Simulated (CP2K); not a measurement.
**PM6 run of CH3AlBr2F− (SMILES F[CH](Br)[AlH2-][Br])**

What is the energy difference between two shapes of CH3AlBr2F− at PM6? 

Program for the calculation: CP2K 2026.2.

4 further runs of the same task are left out: 4 set aside as unsound or not needed.

## 1. The molecule

CH3AlBr2F− has 8 atoms, charge -1, and is taken as a singlet. As SMILES, `F[CH](Br)[AlH2-][Br]`. The shape comes from GFN2-xTB, which is rough for such elements, and wasn't checked as a minimum. This is one conformer, not always the lowest.

Bond lengths: F1–C2 1.382 Å, C2–Br3 1.997 Å, C2–Al4 2.096 Å, Al4–Br5 2.299 Å, C2–H6 1.105 Å, Al4–H7 1.574 Å, Al4–H8 1.573 Å. Some angles: F1–C2–Br3 106.0°, F1–C2–Al4 118.6°, Br3–C2–Al4 96.2°, C2–Al4–Br5 102.8°, F1–C2–H6 104.7°, Br3–C2–H6 102.4°, Al4–C2–H6 125.4°, C2–Al4–H7 105.4°, C2–Al4–H8 112.9°, Br5–Al4–H7 111.0°.

## 2. A single-point energy at PM6

molecule.xyz

```xyz
8

F      1.238780    -1.191200     1.328120
C      0.840850    -0.056840     0.646390
Br    -0.149410     1.062330     1.970570
Al    -0.727660    -0.214010    -0.735630
Br    -0.306650     1.519340    -2.185820
H      1.770950     0.520800     0.495420
H     -0.522540    -1.605200    -1.443090
H     -2.144320    -0.035230    -0.075960
```

mol.inp

```
&FORCE_EVAL
 METHOD QS
 &DFT
  CHARGE -1
  &QS
   METHOD PM6
   EPS_DEFAULT 1.0E-10
   &SE
    &COULOMB
     CUTOFF [angstrom] 50
     RC_RANGE [angstrom] 0
    &END
    &EXCHANGE
     CUTOFF [angstrom] 50
     RC_RANGE [angstrom] 0
    &END
   &END
  &END
  &POISSON
   PERIODIC NONE
   POISSON_SOLVER ANALYTIC
  &END
  &SCF
   SCF_GUESS ATOMIC
   EPS_SCF 1.0E-07
   MAX_SCF 100
   ADDED_MOS 2
   &DIAGONALIZATION
    ALGORITHM STANDARD
   &END
   &MIXING
    METHOD DIRECT_P_MIXING
    ALPHA 0.4
   &END
  &END
  &PRINT
   &MOMENTS
    PERIODIC F
    REFERENCE COM
    MAX_MOMENT 1
   &END
   &MO ON
    ENERGIES T
    OCCUPATION_NUMBERS T
    NDIGITS 6
    &EACH
     QS_SCF 0
    &END
    ADD_LAST NUMERIC
   &END
   &HIRSHFELD OFF
   &END
  &END
 &END
 &SUBSYS
  &CELL
   ABC 19.9 19.1 20.2
   PERIODIC NONE
  &END
  &TOPOLOGY
   COORD_FILE_NAME molecule.xyz
   COORD_FILE_FORMAT XYZ
   &CENTER_COORDINATES
   &END
  &END
 &END
&END

&GLOBAL
 PROJECT mol
 RUN_TYPE ENERGY
 PRINT_LEVEL MEDIUM
&END
```

Command:

```bash
$ OMP_NUM_THREADS=1 cp2k.psmp mol.inp > mol.out
```

The log of the run:

```text
CP2K| version string:                                       CP2K version 2026.2
[...]
 GLOBAL| Method name                                                        CP2K
[...]
 GLOBAL| Run type                                                         ENERGY
[...]
                             - Atoms:                                          8
[...]
                             - Spherical basis functions:                     38
[...]
 Number of electrons:                                                         32
[...]
     1 P_Mix/Diag. 0.40E+00    0.0     0.68311855       -35.9175510142 -3.59E+01
[...]
    23 DIIS/Diag.  0.99E-07    0.0     0.00000010       -42.0312442950  4.97E-14
  *** SCF run converged in    23 steps ***
  Core-core repulsion energy [eV]:                           1797.05483142198773
  Core Hamiltonian energy [eV]:                             -1868.05836925310086
  Two-electron integral energy [eV]:                        -2145.44956929887212
  Electronic energy [eV]:                                   -2940.78315390253692
  Total energy [eV]:                                        -1143.72832248054920
  Atomic reference energy [eV]:                              1139.85770967460007
  Heat of formation [kcal/mol]:                               -89.25845882228037
[...]
 SE_DIPOLE| Moment [Debye]         -1.24729381      -2.05494116      -1.37061358
 SE_DIPOLE| Derivative [a.u.]       0.00000000       0.00000000       0.00000000
 ENERGY| Total FORCE_EVAL ( QS ) energy [hartree]            -42.031244295022503
[...]
```

Wall time 1.2 s (1 thread of Intel Xeon Platinum 8488C (Sapphire Rapids), shared host); peak memory 0.19 GiB.

## 3. The distorted shape, same level

molecule.xyz

```xyz
8

F      1.287886    -1.108062     1.252827
C      0.745986    -0.069464     0.599843
Br    -0.142629     0.942711     1.842126
Al    -0.680839    -0.310361    -0.624115
Br    -0.308132     1.466785    -2.188151
H      1.825178     0.473674     0.520284
H     -0.687883    -1.686462    -1.476109
H     -2.206920    -0.057633    -0.113219
```

qs.inp

```
&GLOBAL
  PROJECT qs
  RUN_TYPE ENERGY
  PRINT_LEVEL MEDIUM
&END GLOBAL

&FORCE_EVAL
  METHOD QUICKSTEP
  &DFT
    CHARGE -1
    MULTIPLICITY 1
    &QS
      METHOD PM6
      EPS_DEFAULT 1.0E-10
      &SE
        &COULOMB
          CUTOFF [angstrom] 50
          RC_RANGE [angstrom] 0
        &END COULOMB
        &EXCHANGE
          CUTOFF [angstrom] 50
          RC_RANGE [angstrom] 0
        &END EXCHANGE
      &END SE
    &END QS
    # isolated system
    &POISSON
      PERIODIC NONE
      POISSON_SOLVER ANALYTIC
    &END POISSON
    # SCF settings
    &SCF
      SCF_GUESS ATOMIC
      EPS_SCF 1.0E-07
      MAX_SCF 100
      ADDED_MOS 2
      &DIAGONALIZATION
        ALGORITHM STANDARD
      &END DIAGONALIZATION
      &MIXING
        METHOD DIRECT_P_MIXING
        ALPHA 0.4
      &END MIXING
    &END SCF
    &PRINT
      &MOMENTS
        PERIODIC F
        REFERENCE COM
        MAX_MOMENT 1
      &END MOMENTS
      &MO ON
        ENERGIES T
        OCCUPATION_NUMBERS T
        NDIGITS 6
        &EACH
          QS_SCF 0
        &END EACH
        ADD_LAST NUMERIC
      &END MO
      &HIRSHFELD OFF
      &END HIRSHFELD
    &END PRINT
  &END DFT
  &SUBSYS
    # box in angstrom
    &CELL
      ABC [angstrom] 20 19.2 20
      PERIODIC NONE
    &END CELL
    &TOPOLOGY
      COORD_FILE_NAME molecule.xyz
      COORD_FILE_FORMAT XYZ
      &CENTER_COORDINATES
      &END CENTER_COORDINATES
    &END TOPOLOGY
  &END SUBSYS
&END FORCE_EVAL
```

Command:

```bash
$ OMP_NUM_THREADS=1 cp2k.psmp qs.inp > qs.out
```

The log of the run:

```text
CP2K| version string:                                       CP2K version 2026.2
[...]
 GLOBAL| Method name                                                        CP2K
[...]
 GLOBAL| Run type                                                         ENERGY
[...]
                             - Atoms:                                          8
[...]
                             - Spherical basis functions:                     38
[...]
 Number of electrons:                                                         32
[...]
     1 P_Mix/Diag. 0.40E+00    0.0     0.70925294       -35.8311833822 -3.58E+01
[...]
    19 DIIS/Diag.  0.86E-07    0.0     0.00000005       -41.9938549839 -1.63E-13
  *** SCF run converged in    19 steps ***
  Core-core repulsion energy [eV]:                           1842.22879557768852
  Core Hamiltonian energy [eV]:                             -1868.50605007776153
  Two-electron integral energy [eV]:                        -2232.86730616819159
  Electronic energy [eV]:                                   -2984.93970316185732
  Total energy [eV]:                                        -1142.71090758416881
  Atomic reference energy [eV]:                              1139.85770967460007
  Heat of formation [kcal/mol]:                               -65.79631208051354
[...]
 SE_DIPOLE| Moment [Debye]         -1.71832730      -1.93115841      -3.57192830
 SE_DIPOLE| Derivative [a.u.]       0.00000000       0.00000000       0.00000000
 ENERGY| Total FORCE_EVAL ( QS ) energy [hartree]            -41.993854983925957
[...]
```

Run time: 1.2 s. Hardware: 1 thread of Intel Xeon Platinum 8488C (Sapphire Rapids), shared host; peak memory 0.19 GiB.

## 4. What came out

At PM6:

```
                              quantity           value
             first shape: total energy    -42.03124 Eh
              first shape: HOMO energy        -5.43 eV
              first shape: LUMO energy         4.42 eV
            first shape: HOMO–LUMO gap         9.86 eV
        first shape: heat of formation  -89.3 kcal/mol
         distorted shape: total energy    -41.99385 Eh
          distorted shape: HOMO energy        -5.22 eV
          distorted shape: LUMO energy         4.41 eV
        distorted shape: HOMO–LUMO gap         9.63 eV
    distorted shape: heat of formation  -65.8 kcal/mol
energy change with the atoms displaced        1.017 eV
```

**Reading.** With the atoms displaced the energy rises by 1.02 eV (23 kcal/mol). The first shape isn't relaxed at this level, so the change isn't measured from a minimum.
